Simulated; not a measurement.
# A series on the Fe3Al structure: MgBe3, Ca3Mg, Sr3Mg, Ba3Mg: table of relaxed lattice constants and trends

A script is to give a table of relaxed lattice constants and trends; the system is a series on the Fe3Al structure: MgBe3, Ca3Mg, Sr3Mg, Ba3Mg.

Computed with an electronic-structure code, driven from Python. Level of theory: DFT PBEsol, plane waves, PAW.

## Step 1: Starting point

MgBe3 Fm-3m: The structure is cubic, space group Fm-3m (No. 225). The conventional cell has a = 6.270 Å, b = 6.270 Å, c = 6.270 Å, α = 90.00°, β = 90.00°, γ = 90.00°. Mg (site symmetry m-3m) has 8 Be at 2.71 Å as nearest neighbours. Be (site symmetry m-3m) is surrounded by 8 Be at 2.71 Å. Be (site symmetry -43m) is surrounded by 4 Mg at 2.71 Å and 4 Be at 2.71 Å.

Ca3Mg Fm-3m: It takes space group Fm-3m (No. 225, cubic). Conventional cell: a = 8.390 Å, b = 8.390 Å, c = 8.390 Å, α = 90.00°, β = 90.00°, γ = 90.00°. Mg (site symmetry m-3m) has 8 Ca at 3.63 Å as nearest neighbours. Ca (site symmetry m-3m) is surrounded by 8 Ca at 3.63 Å. Ca (site symmetry -43m) is surrounded by 4 Ca at 3.63 Å and 4 Mg at 3.63 Å.

Sr3Mg Fm-3m: The structure is cubic, space group Fm-3m (No. 225). Conventional cell: a = 8.890 Å, b = 8.890 Å, c = 8.890 Å, α = 90.00°, β = 90.00°, γ = 90.00°. Mg (site symmetry m-3m) has 8 Sr at 3.85 Å as nearest neighbours. Sr (site symmetry m-3m) is surrounded by 8 Sr at 3.85 Å. Sr (site symmetry -43m) has 4 Mg at 3.85 Å and 4 Sr at 3.85 Å as nearest neighbours.

Ba3Mg Fm-3m: Symmetry: Fm-3m, No. 225, cubic system. Conventional cell: a = 9.420 Å, b = 9.420 Å, c = 9.420 Å, α = 90.00°, β = 90.00°, γ = 90.00°. Mg (site symmetry m-3m) is surrounded by 8 Ba at 4.08 Å. Ba (site symmetry m-3m) is surrounded by 8 Ba at 4.08 Å. Ba (site symmetry -43m) is surrounded by 4 Mg at 4.08 Å and 4 Ba at 4.08 Å.

No structure file is read: the coordinates are typed or built in the script.

## Step 2: The script

mgbe3.py

```python
import warnings

import dft
import matplotlib.pyplot as plt
import numpy as np


def fe3al(A, B, a):
    return (
        dft.Lattice.fcc(a)
        .space_group(225)
        .atom(A, [0, 0, 0])
        .atom(B, [0.5, 0.5, 0.5])
        .atom(B, [0.25, 0.25, 0.25])
        .primitive()
    )


def ground_state(name, crystal):
    calc = (
        crystal.calculation()
        .functional(dft.Functional.PBESOL)
        .basis(420)
        .kpoints(spacing=0.27)
        .occupations("cold", width=0.05)
        .stress()
        .band_table()
    )
    calc = calc.relax(force_tolerance=0.02, cell=True)
    return calc.run()


def volume_per_atom(outcome):
    return abs(np.linalg.det(outcome.lattice.cell_ang)) / len(outcome.lattice.sites)

warnings.simplefilter("ignore", dft.DeckWarning)

phases = {}
phases["MgBe3"] = fe3al("Mg", "Be", 6.27)
phases["Ca3Mg"] = fe3al("Mg", "Ca", 8.39)
phases["Sr3Mg"] = fe3al("Mg", "Sr", 8.89)
phases["Ba3Mg"] = fe3al("Mg", "Ba", 9.42)

done = {}
for name, crystal in phases.items():
    done[name] = ground_state(name, crystal)
    print(f"{name}: {done[name].report['energy_sigma0_ev']:.4f} eV, {len(done[name].lattice.sites)} atoms")

rows = [(name, (4 * len(o.lattice.sites) * volume_per_atom(o)) ** (1 / 3), volume_per_atom(o)) for name, o in done.items()]
print("  compound       a (A)  V (A^3/atom)")
for row in rows:
    print(f"{str(row[0]):>10}  {row[1]:10.3f}  {row[2]:12.3f}")
plt.figure(figsize=(4.5, 3))
plt.bar([row[0] for row in rows], [row[1] for row in rows])
plt.ylabel("a (A)")
plt.tight_layout()
plt.savefig("series.png", dpi=100)
```

## Step 3: The input behind the calls

The package turns the script's settings into the engine's input (first run):

```yaml
crystal:
  lattice:
    bravais: fcc
    a: 6.27
  space_group: 225
  atoms:
    - { symbol: Mg, position: [0.0, 0.0, 0.0] }
    - { symbol: Be, position: [0.5, 0.5, 0.5] }
    - { symbol: Be, position: [0.25, 0.25, 0.25] }
  reduce_to_primitive: true
basis:
  ecutwfc: 420.0
kpoints:
  mp_grid:
    kspacing: 0.27
hamiltonian:
  xc: pbesol
scf:
  occupations:
    method: cold
    width: 0.05
relax:
  f_tol: 0.02
  cell: {}
output:
  stress: true
  eigenvalues: true
```

## Step 4: Launch

Started as:

```
$ python mgbe3.py
```

Output:

```text
MgBe3: -2181.5048 eV, 4 atoms
Ca3Mg: -7293.1592 eV, 4 atoms
Sr3Mg: -12388.4555 eV, 4 atoms
Ba3Mg: -19499.6779 eV, 4 atoms
  compound       a (A)  V (A^3/atom)
     MgBe3       5.575        10.831
     Ca3Mg       8.207        34.544
     Sr3Mg       8.743        41.776
     Ba3Mg       8.869        43.601
```

Wall time 52 s (1 thread of Arm Neoverse V1, shared host); peak memory 0.56 GiB.

Lines on the test bed's own set-up are left out of the output.

## Step 5: What each run gave

One row for each of the 4 runs:

```csv
run,system,energy (eV/atom),final volume (Å³/atom),pressure (GPa),SCF cycles in all,CPU time (s)
1,MgBe3 (4 atoms),-545.3762,10.83,0.04,28,6.9
2,Ca3Mg (4 atoms),-1823.2898,34.54,-0.01,26,11
3,Sr3Mg (4 atoms),-3097.1139,41.78,0.02,20,10
4,Ba3Mg (4 atoms),-4874.9195,43.60,0.03,34,21
```

Energies are extrapolated to zero smearing width, as in the script. Totals carry meaning only in balanced differences at one level of theory.

## Step 6: Path of the relaxation of run 2

Relaxation path:

| step | E - E(step 1) (eV/cell) | largest force component (eV/Å) | pressure (GPa) | volume (Å³) |
| --- | --- | --- | --- | --- |
| 1 | 0.0000 | 0.0000 | -1.09 | 147.65 |
| 2 | -0.0238 | 0.0000 | -0.63 | 143.23 |
| 3 | -0.0341 | 0.0000 | 0.08 | 137.52 |
| 4 | -0.0343 | 0.0000 | -0.01 | 138.17 |
| 5 | -0.0342 | 0.0000 | -0.01 | 138.17 |

Step 1 is the start. Step 5 repeats the geometry before it on a plane-wave basis chosen anew for that cell, so its energy need not be comparable with the rows above.

Lengths and angles in the start's conventional setting:

|  | before | after | change |
| --- | --- | --- | --- |
| a (Å) | 8.390 | 8.207 | -2.2 % |
| b (Å) | 8.390 | 8.207 | -2.2 % |
| c (Å) | 8.390 | 8.207 | -2.2 % |
| volume (Å³/atom) | 36.91 | 34.54 | -6.4 % |
| shortest distance (Å) | 3.633 | 3.554 | -2.2 % |
| space group (0.01 Å) | Fm-3m | Fm-3m | same |

The run keeps the 48 symmetry operations of the start, so it could not have lowered the symmetry.

## Step 7: The relaxation of run 4, step by step

The steps of the relaxation:

| step | energy from step 1 (eV/cell) | largest force component (eV/Å) | pressure (GPa) | volume (Å³) |
| --- | --- | --- | --- | --- |
| 1 | 0.0000 | 0.0000 | -1.30 | 208.97 |
| 2 | -0.0573 | 0.0000 | -0.89 | 200.62 |
| 3 | -0.1105 | 0.0000 | -0.24 | 184.44 |
| 4 | -0.1163 | 0.0000 | -0.12 | 179.14 |
| 5 | -0.1178 | 0.0000 | 0.03 | 174.40 |
| 6 | -0.1176 | 0.0000 | 0.03 | 174.40 |

Step 1 is the start. Step 6 repeats the geometry before it on a plane-wave basis chosen anew for that cell, so its energy need not be comparable with the rows above.

Lengths and angles in the start's conventional setting:

|  | before | after | change |
| --- | --- | --- | --- |
| a (Å) | 9.420 | 8.869 | -5.8 % |
| b (Å) | 9.420 | 8.869 | -5.8 % |
| c (Å) | 9.420 | 8.869 | -5.8 % |
| volume (Å³/atom) | 52.24 | 43.60 | -16.5 % |
| shortest distance (Å) | 4.079 | 3.840 | -5.8 % |
| space group (0.01 Å) | Fm-3m | Fm-3m | same |

The run keeps the 48 symmetry operations of the start, so it could not have lowered the symmetry.

## Step 8: Outcome

```
                                  quantity                 value
                             runs compared                     4
MgBe3 (run 1): relaxed volume, space group  10.83 Å³/atom, Fm-3m
Ca3Mg (run 2): relaxed volume, space group  34.54 Å³/atom, Fm-3m
Sr3Mg (run 3): relaxed volume, space group  41.78 Å³/atom, Fm-3m
Ba3Mg (run 4): relaxed volume, space group  43.60 Å³/atom, Fm-3m
```

What this shows: From smallest to largest: MgBe3 (10.83 Å³), Ca3Mg (34.54 Å³), Sr3Mg (41.78 Å³) and Ba3Mg (43.60 Å³). The largest is 303 % above the smallest. In run 2, over 3 moves the cell shrank by 6.4 % in volume, and the space group stayed Fm-3m. In run 4, the volume shrank by 16.5 % over 4 moves, and the space group stayed Fm-3m. Reading the output:
- For the metals among these cells the mesh is coarse, so their volumes and pressures are rough.
- The cells are built on a prototype by substitution; a member may or may not take this structure in nature. Whether this is the phase that is stable at ambient conditions was not tested.
